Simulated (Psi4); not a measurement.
# CCSD/pcseg-1 run of CH4AlClO (SMILES C[O][AlH][Cl])

What is the energy change on altering one bond length of CH4AlClO at CCSD/pcseg-1? 

The results are computed with Psi4 1.11.

## (1) The structure to begin with

CH4AlClO has 8 atoms, charge 0, and is taken as a singlet. As SMILES, `C[O][AlH][Cl]`. The shape is that of a PBE0-D4/def2-TZVP optimisation. This is one conformer, not always the lowest.

Bond lengths: C1–O2 1.400 Å, O2–Al3 1.672 Å, Al3–Cl4 2.097 Å, C1–H5 1.094 Å, C1–H6 1.096 Å, C1–H7 1.094 Å, Al3–H8 1.563 Å. Angles: C1–O2–Al3 136.5°, O2–Al3–Cl4 118.9°, O2–C1–H5 109.9°, O2–C1–H6 112.3°, O2–C1–H7 109.8°, O2–Al3–H8 119.8°, Cl4–Al3–H8 121.3°, H5–C1–H6 108.3°, H5–C1–H7 108.0°, H6–C1–H7 108.3°.

## (2) The energy at CCSD/pcseg-1

ch4alclo.inp reads:

```
memory 1.6 GB

molecule {
  C      0.132200     1.250600     0.263000
  O      0.645300     0.052000    -0.246000
  Al     0.103400    -1.519700    -0.426600
  Cl    -1.829000    -2.007800     0.224400
  H      0.118400     2.012400    -0.522500
  H     -0.886500     1.136200     0.650000
  H      0.770200     1.612600     1.075000
  H      1.038000    -2.593300    -1.072900
  symmetry c1
}

set basis pcseg-1
set reference rhf
set puream true
set scf_type pk
set num_frozen_docc 12

E, wfn = energy('ccsd', return_wfn=True)
```

The run is started by

```bash
$ psi4 ch4alclo.inp ch4alclo.out -n 1
```

ch4alclo.out:

```text
[...]
  Running in c1 symmetry.
[...]
  Nuclear repulsion =  196.040773346777712
[...]
  Multiplicity = 1
[...]
  Nalpha       = 24
  Nbeta        = 24
[...]
    Number of basis functions: 84
[...]
   @RHF iter   1:  -816.40164598605884   -8.39482e-01   5.56090e-03 DIIS/ADIIS
[...]
   @RHF iter  11:  -816.50602598887463   -1.70530e-12   4.72770e-09 DIIS
[...]
    Orbital Energies [Eh]
    ---------------------
    Doubly Occupied:
       1A   -104.782212     2A    -58.494315     3A    -20.527532
       4A    -11.274592     5A    -10.527669     6A     -8.006708
       7A     -8.004803     8A     -8.004625     9A     -4.929022
      10A     -3.253108    11A     -3.252289    12A     -3.250053
      13A     -1.344366    14A     -1.078135    15A     -0.926287
      16A     -0.668325    17A     -0.628006    18A     -0.623847
      19A     -0.557357    20A     -0.491569    21A     -0.476946
      22A     -0.463902    23A     -0.457901    24A     -0.454962
[...]
  @RHF Final Energy:  -816.50602598887463
   => Energetics <=
    Nuclear Repulsion Energy =            196.0407733467777120
    One-Electron Energy =               -1520.1365329460213616
    Two-Electron Energy =                 507.5897336103689668
    Total Energy =                       -816.5060259888746259
[...]
 Multipole Moments:
 ------------------------------------------------------------------------------------
     Multipole            Electronic (a.u.)      Nuclear  (a.u.)        Total (a.u.)
 ------------------------------------------------------------------------------------
 L = 1.  Multiply by 2.5417464519 to convert [e a0] to [Debye]
 Dipole X            :         -3.2902300            3.5374040            0.2471740
 Dipole Y            :         -6.7746889            7.1758341            0.4011452
 Dipole Z            :         -0.3957893            0.3982387            0.0024494
 Magnitude           :                                                    0.4711883
[...]
      * MP2 total energy                      = -817.021589006801946
[...]
      * CCSD total energy                     = -817.057960777582480
[...]
```

It took 12 s on 1 thread of Intel Xeon 6975P-C (Granite Rapids), shared host; peak memory 0.47 GiB.

## (3) The distorted shape

calc.in reads:

```
memory 1.6 GB

molecule m {
  0 1
  C     -0.054709     1.465308     0.392253
  O      0.458391     0.266708    -0.116747
  Al    -0.083509    -1.304992    -0.297347
  Cl    -2.015909    -1.793092     0.353653
  H     -0.068509     2.227108    -0.393247
  H     -1.073409     1.350908     0.779253
  H      0.583291     1.827308     1.204253
  H      1.038000    -2.593300    -1.072900
  symmetry c1
}

set {
  reference rhf
  puream true
  scf_type pk
  num_frozen_docc 12
}

E, wfn = energy('ccsd/pcseg-1', return_wfn=True)
```

The run is started by

```bash
$ psi4 -n 1 calc.in calc.out
```

calc.out:

```text
[...]
  Running in c1 symmetry.
[...]
  Nuclear repulsion =  194.892415316106252
[...]
  Multiplicity = 1
[...]
  Nalpha       = 24
  Nbeta        = 24
[...]
    Number of basis functions: 84
[...]
   @RHF iter   1:  -816.38028779782508   -8.76939e-01   5.56778e-03 ADIIS/DIIS
[...]
   @RHF iter  11:  -816.48519397628138   -3.06954e-12   4.90727e-09 DIIS
[...]
    Orbital Energies [Eh]
    ---------------------
    Doubly Occupied:
       1A   -104.788757     2A    -58.520440     3A    -20.533518
       4A    -11.278417     5A    -10.534047     6A     -8.013097
       7A     -8.011135     8A     -8.010957     9A     -4.949013
      10A     -3.273869    11A     -3.272979    12A     -3.270035
      13A     -1.349842    14A     -1.083795    15A     -0.930302
      16A     -0.671874    17A     -0.632171    18A     -0.627551
      19A     -0.555943    20A     -0.485632    21A     -0.482227
      22A     -0.467142    23A     -0.459800    24A     -0.431158
[...]
  @RHF Final Energy:  -816.48519397628138
   => Energetics <=
    Nuclear Repulsion Energy =            194.8924153161062520
    One-Electron Energy =               -1517.4878154010734761
    Two-Electron Energy =                 506.1102061086858157
    Total Energy =                       -816.4851939762813799
[...]
 Multipole Moments:
 ------------------------------------------------------------------------------------
     Multipole            Electronic (a.u.)      Nuclear  (a.u.)        Total (a.u.)
 ------------------------------------------------------------------------------------
 L = 1.  Multiply by 2.5417464519 to convert [e a0] to [Debye]
 Dipole X            :         -3.6183295            3.7087933            0.0904637
 Dipole Y            :         -6.4163628            6.9789540            0.5625912
 Dipole Z            :         -0.1735998            0.2797180            0.1061183
 Magnitude           :                                                    0.5796151
[...]
      * MP2 total energy                      = -817.001562698573139
[...]
      * CCSD total energy                     = -817.038959670706504
[...]
```

Wall time 11 s (1 thread of Intel Xeon 6975P-C (Granite Rapids), shared host); peak memory 0.47 GiB.

## (4) Outcome

Level: CCSD/pcseg-1, 12 core orbitals frozen.

| quantity | value |
| --- | --- |
| first shape: total energy | -817.05796 Eh |
| first shape: HOMO energy (Hartree–Fock orbitals) | -12.38 eV |
| first shape: LUMO energy (Hartree–Fock orbitals) | 1.67 eV |
| first shape: HOMO–LUMO gap (Hartree–Fock orbitals) | 14.05 eV |
| first shape: correlation energy (12 core orbitals frozen) | -551.9 mEh |
| first shape: T1 diagnostic | 0.012 |
| distorted shape: total energy | -817.03896 Eh |
| distorted shape: HOMO energy (Hartree–Fock orbitals) | -11.73 eV |
| distorted shape: LUMO energy (Hartree–Fock orbitals) | 1.58 eV |
| distorted shape: HOMO–LUMO gap (Hartree–Fock orbitals) | 13.32 eV |
| distorted shape: correlation energy (12 core orbitals frozen) | -553.8 mEh |
| distorted shape: T1 diagnostic | 0.012 |
| energy change with the Al3–H8 bond stretched from 1.563 to 1.876 Å | 0.517 eV |

**Reading.** With the Al3–H8 bond stretched from 1.563 to 1.876 Å the energy rises by 0.52 eV (11.9 kcal/mol). The first shape isn't relaxed at this level, so the change isn't measured from a minimum.
